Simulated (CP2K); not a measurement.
# C2H9AlOSi (SMILES [CH3][Al]([SiH3])[CH2]O): a first try and a second

Aim: a single-point energy of C2H9AlOSi at GFN1-xTB.

Program for the calculation: CP2K 2026.2.

1 further run of the same task is left out (it didn't finish).

### 1 Starting point

C2H9AlOSi has 14 atoms, charge 0, and is taken as a singlet. SMILES: `[CH3][Al]([SiH3])[CH2]O`. The shape comes from a force field and isn't a relaxed structure. This is one conformer, not always the lowest.

Bond lengths: C1–Al2 1.932 Å, Al2–Si3 2.327 Å, Al2–C4 2.002 Å, C4–O5 1.457 Å, C1–H6 1.093 Å, C1–H7 1.141 Å, C1–H8 1.143 Å, Si3–H9 1.466 Å, Si3–H10 1.482 Å, Si3–H11 1.494 Å, C4–H12 1.109 Å, C4–H13 1.022 Å, O5–H14 0.950 Å. Some angles: C1–Al2–Si3 118.8°, C1–Al2–C4 122.9°, Si3–Al2–C4 118.3°, Al2–C4–O5 107.0°, Al2–C1–H6 114.2°, Al2–C1–H7 110.9°, Al2–C1–H8 109.7°, Al2–Si3–H9 111.6°, Al2–Si3–H10 111.5°, Al2–Si3–H11 110.6°.

### 2 Try one

qs.inp reads:

```
&GLOBAL
    PROJECT_NAME qs
    RUN_TYPE ENERGY
    PRINT_LEVEL MEDIUM
&END GLOBAL

&FORCE_EVAL
    METHOD Quickstep
    &DFT
        &QS
            METHOD XTB
            EPS_DEFAULT 1.0E-10
            &XTB
                GFN_TYPE TBLITE
                &TBLITE
                    METHOD GFN1
                &END TBLITE
                CHECK_ATOMIC_CHARGES F
            &END XTB
        &END QS
        &POISSON
            PERIODIC NONE
            POISSON_SOLVER ANALYTIC
        &END POISSON
        &SCF
            SCF_GUESS ATOMIC
            EPS_SCF 1.0E-07
            MAX_SCF 93
            ADDED_MOS 8
            &DIAGONALIZATION
                ALGORITHM STANDARD
            &END DIAGONALIZATION
            &MIXING
                METHOD DIRECT_P_MIXING
                ALPHA 0.4
            &END MIXING
            &SMEAR ON
                METHOD FERMI_DIRAC
                ELECTRONIC_TEMPERATURE [K] 300
            &END SMEAR
        &END SCF
        &PRINT
            &MOMENTS
                PERIODIC F
                REFERENCE COM
                MAX_MOMENT 1
            &END MOMENTS
            &MO ON
                ENERGIES T
                OCCUPATION_NUMBERS T
                NDIGITS 6
                &EACH
                    QS_SCF 0
                &END EACH
                ADD_LAST NUMERIC
            &END MO
            &HIRSHFELD OFF
            &END HIRSHFELD
        &END PRINT
    &END DFT
    &SUBSYS
        &CELL
            ABC 17 15.5 18.2
            PERIODIC NONE
        &END CELL
        &COORD
            C     -1.622700     0.953000     0.791700
            Al    -0.041300     0.032800     0.172700
            Si     1.564300    -0.607500     1.731300
            C      0.295800    -0.373900    -1.758100
            O     -0.870200     0.087100    -2.499700
            H     -2.225000     0.379600     1.500900
            H     -1.350600     1.950500     1.274700
            H     -2.280200     1.233800    -0.100400
            H      2.698800    -1.280600     1.092500
            H      0.995600    -1.514000     2.756700
            H      2.107000     0.586200     2.447500
            H     -1.272700     0.953000     0.791700
            H      1.108900     0.131000    -2.116900
            H     -0.719200    -0.128100    -3.412200
        &END COORD
        &TOPOLOGY
            &CENTER_COORDINATES
            &END CENTER_COORDINATES
        &END TOPOLOGY
    &END SUBSYS
&END FORCE_EVAL
```

The run is started by

```console
$ OMP_NUM_THREADS=1 cp2k.psmp qs.inp > qs.out
```

Standard output:

```text
CP2K| version string:                                       CP2K version 2026.2
[...]
 GLOBAL| Method name                                                        CP2K
[...]
 GLOBAL| Run type                                                         ENERGY
[...]
                             - Atoms:                                         14
[...]
                             - Spherical basis functions:                     48
[...]
 *** WARNING in particle_methods.F:720 :: The distance between the atoms 1 ***
 *** and 12 is only 0.350 angstrom and thus smaller than the threshold of  ***
 *** 0.500 angstrom                                                        ***
[...]
 Number of electrons:                                                         30
[...]
  *** SCF run converged in    28 steps ***
[...]
  Fermi energy:                                                -0.28002681261048
[...]
 TB_DIPOLE| Moment [Debye]         -1.33805653       1.41744458       2.20556742
 TB_DIPOLE| Derivative [a.u.]       0.00000000       0.00000000       0.00000000
[...]
 ENERGY| Total FORCE_EVAL ( QS ) energy [hartree]            -13.706234706711456
[...]
```

It took 1.1 s on 1 thread of AMD EPYC 7R43 (Zen 3), shared host; peak memory 0.19 GiB.

### 3 Diagnosis

It ran to the end. The result can't be trusted all the same.

What is wrong: two atoms lie on top of or far too near each other. As the program read them, the closest atoms are 0.35 Å apart, against 0.95 Å in the sound input.

### 4 Try two

calc.inp reads:

```
&GLOBAL
   PROJECT_NAME calc
   RUN_TYPE ENERGY
   PRINT_LEVEL MEDIUM
&END GLOBAL
&FORCE_EVAL
   METHOD QUICKSTEP
   &DFT
      ! Quickstep
      &QS
         METHOD XTB
         EPS_DEFAULT 1.0E-10
         &XTB
            GFN_TYPE TBLITE
            &TBLITE
               METHOD GFN1
            &END TBLITE
            CHECK_ATOMIC_CHARGES F
         &END XTB
      &END QS
      ! cluster boundary conditions
      &POISSON
         PERIODIC NONE
         POISSON_SOLVER ANALYTIC
      &END POISSON
      &SCF
         SCF_GUESS ATOMIC
         EPS_SCF 1.0E-07
         MAX_SCF 150
         ADDED_MOS 8
         &DIAGONALIZATION
            ALGORITHM STANDARD
         &END DIAGONALIZATION
         &MIXING
            METHOD DIRECT_P_MIXING
            ALPHA 0.4
         &END MIXING
         &SMEAR ON
            METHOD FERMI_DIRAC
            ELECTRONIC_TEMPERATURE [K] 300
         &END SMEAR
      &END SCF
      ! extra output
      &PRINT
         &MOMENTS
            PERIODIC F
            REFERENCE COM
            MAX_MOMENT 1
         &END MOMENTS
         &MO ON
            ENERGIES T
            OCCUPATION_NUMBERS T
            NDIGITS 6
            &EACH
               QS_SCF 0
            &END EACH
            ADD_LAST NUMERIC
         &END MO
         &HIRSHFELD OFF
         &END HIRSHFELD
      &END PRINT
   &END DFT
   ! structure
   &SUBSYS
      &CELL
         ABC 17 15.5 18.2
         PERIODIC NONE
      &END CELL
      &COORD
         C     -1.622700     0.953000     0.791700
         Al    -0.041300     0.032800     0.172700
         Si     1.564300    -0.607500     1.731300
         C      0.295800    -0.373900    -1.758100
         O     -0.870200     0.087100    -2.499700
         H     -2.225000     0.379600     1.500900
         H     -1.350600     1.950500     1.274700
         H     -2.280200     1.233800    -0.100400
         H      2.698800    -1.280600     1.092500
         H      0.995600    -1.514000     2.756700
         H      2.107000     0.586200     2.447500
         H      0.326000    -1.479000    -1.851900
         H      1.108900     0.131000    -2.116900
         H     -0.719200    -0.128100    -3.412200
      &END COORD
      &TOPOLOGY
         &CENTER_COORDINATES
         &END CENTER_COORDINATES
      &END TOPOLOGY
   &END SUBSYS
&END FORCE_EVAL
```

The run is started by

```console
$ OMP_NUM_THREADS=1 cp2k.psmp calc.inp > calc.out
```

Standard output:

```text
CP2K| version string:                                       CP2K version 2026.2
[...]
 GLOBAL| Method name                                                        CP2K
[...]
 GLOBAL| Run type                                                         ENERGY
[...]
                             - Atoms:                                         14
[...]
                             - Spherical basis functions:                     48
[...]
 Number of electrons:                                                         30
[...]
  *** SCF run converged in    14 steps ***
[...]
  Fermi energy:                                                -0.27914701981384
[...]
 TB_DIPOLE| Moment [Debye]          1.05979836      -0.55970658      -0.26988717
 TB_DIPOLE| Derivative [a.u.]       0.00000000       0.00000000       0.00000000
[...]
 ENERGY| Total FORCE_EVAL ( QS ) energy [hartree]            -16.846830928569968
[...]
```

Run time: 1.1 s. Hardware: 1 thread of AMD EPYC 7R43 (Zen 3), shared host; peak memory 0.19 GiB.

### 5 Summary of results

At GFN1-xTB:

```
                                 quantity         value
                             total energy  -16.84683 Eh
dipole moment (from atomic charges alone)        1.23 D
                              HOMO energy     -10.27 eV
                              LUMO energy      -6.70 eV
                            HOMO–LUMO gap       3.57 eV
```

In words: The first attempt's energy was +85.460 eV off this one. The dipole comes from point charges on the atoms alone, without atomic dipoles, so it is partial.
